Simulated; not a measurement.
**InH3Cl− ([InClH3]-): HSE06/STO-3G**

Aim: the energy change on altering one bond length of InH3Cl− ([InClH3]-) at HSE06/STO-3G, from 2 runs. 

Program for the calculation: unnamed code.

6 further runs of the same task are left out: 6 that didn't finish.

## (1) The molecule

InH3Cl−: 5 atoms, total charge -1, spin state singlet. SMILES: `[H][In-]([H])([H])[Cl]`. The shape comes from GFN2-xTB, which is rough for such elements, and wasn't checked as a minimum.

Bond lengths: In1–Cl2 2.339 Å, In1–H3 1.697 Å, In1–H4 1.696 Å, In1–H5 1.697 Å. Angles: Cl2–In1–H3 106.6°, Cl2–In1–H4 106.7°, Cl2–In1–H5 106.7°, H3–In1–H4 111.9°, H3–In1–H5 112.2°, H4–In1–H5 112.2°.

## (2) The energy at HSE06/STO-3G

File input.yaml:

```yaml
crystal:
  periodic: [false, false, false]
  atoms:
    - {symbol: In, position_ang: [-0.002150, 0.000620, -0.175700]}
    - {symbol: Cl, position_ang: [0.012800, -0.020350, 2.163640]}
    - {symbol: H, position_ang: [1.620790, 0.013380, -0.670930]}
    - {symbol: H, position_ang: [-0.818090, 1.410990, -0.645940]}
    - {symbol: H, position_ang: [-0.813350, -1.404640, -0.671060]}
basis:
  gaussian:
    orbitals: STO-3G
total_charge: -1
hamiltonian:
  xc: hse06
accuracy: high
```

Command:

```
$ dft run input.yaml --threads 1 --pin off --max-ram 2610MiB --events-out events.jsonl --progress --plain --runs-dir runs
```

Log:

```text
Warning: RAYON_NUM_THREADS=1 ignored (pool sized by the plan → 1); use --threads N
Functional definition: HSE06
  name "HSE06"
  parameter a = 0.25
  parameter omega = 0.11/bohr
  exchange = pbe_x - a*pbe_x_sr(omega) + a*exact_x_sr(omega)
  correlation = pbe_c
718 factors; integrals over basis functions are off by at most 4.0e-9 eV
59 factors; integrals over basis functions are off by at most 1.9e-9 eV
mean field evaluation 1: about -167116.9078 eV, gradient 1.3e1 eV
mean field evaluation 2: about -167117.4303 eV, gradient 6.4e0 eV
mean field evaluation 4: about -167117.6157 eV, gradient 1.3e-1 eV
mean field evaluation 8: about -167117.5702 eV, gradient 1.2e-3 eV
mean field -167117.57021408 eV, -6141.4574290099 hartree, gradient 6.1e-8 eV, S^2 0.000000; 0 other end points of the search recorded, 0 dependent functions left out
reference -167117.57021598 eV, -6141.4574290796 hartree; 35, 35 occupied and 4, 4 virtual orbitals, 718 factors
Total energy: -167117.57021598 eV, -6141.4574290796 hartree
```

Wall time 2.7 s (1 thread of Arm Neoverse V1, shared host); peak memory 0.13 GiB.

## (3) The distorted shape, same level

File molecule.yaml:

```yaml
crystal:
  periodic: [false, false, false]
  atoms:
    - {symbol: In, position_ang: [-0.005888, 0.005863, -0.760583]}
    - {symbol: Cl, position_ang: [0.012800, -0.020350, 2.163640]}
    - {symbol: H, position_ang: [1.617052, 0.018623, -1.255813]}
    - {symbol: H, position_ang: [-0.821828, 1.416233, -1.230823]}
    - {symbol: H, position_ang: [-0.817088, -1.399397, -1.255943]}
basis:
  gaussian: {orbitals: STO-3G}
hamiltonian: {xc: {name: HSE06}}
total_charge: -1
accuracy: high
```

Command:

```
$ dft run molecule.yaml --threads 1 --pin off --max-ram 2610MiB --events-out events.jsonl --progress --plain --runs-dir runs
```

Log:

```text
Warning: RAYON_NUM_THREADS=1 ignored (pool sized by the plan → 1); use --threads N
[... 6 set-up lines as earlier in the session ...]
706 factors; integrals over basis functions are off by at most 5.2e-9 eV
63 factors; integrals over basis functions are off by at most 8.7e-10 eV
mean field evaluation 1: about -167116.0139 eV, gradient 1.3e1 eV
mean field evaluation 2: about -167116.4808 eV, gradient 7.8e0 eV
mean field evaluation 4: about -167116.8005 eV, gradient 9.2e-2 eV
mean field evaluation 8: about -167116.7410 eV, gradient 1.5e-3 eV
mean field -167116.74103339 eV, -6141.4269571815 hartree, gradient 9.1e-8 eV, S^2 0.000000; 0 other end points of the search recorded, 0 dependent functions left out
reference -167116.74103538 eV, -6141.4269572545 hartree; 35, 35 occupied and 4, 4 virtual orbitals, 706 factors
Total energy: -167116.74103538 eV, -6141.4269572545 hartree
```

Wall time 2.6 s (1 thread of Arm Neoverse V1, shared host); peak memory 0.13 GiB.

## (4) Summary of results

Level: HSE06/STO-3G.

```
                                                           quantity           value
                                          first shape: total energy  -6141.45743 Eh
                                      distorted shape: total energy  -6141.42696 Eh
energy change with the In1–Cl2 bond stretched from 2.339 to 2.924 Å        0.829 eV
```

With the In1–Cl2 bond stretched from 2.339 to 2.924 Å the energy rises by 0.83 eV (19.1 kcal/mol). The first shape isn't relaxed at this level, so the change isn't measured from a minimum. The minimal basis adds a large error of its own. Relativity is left out (first shape) although the molecule holds a heavy atom. Relativity is left out (distorted shape) although the molecule holds a heavy atom.
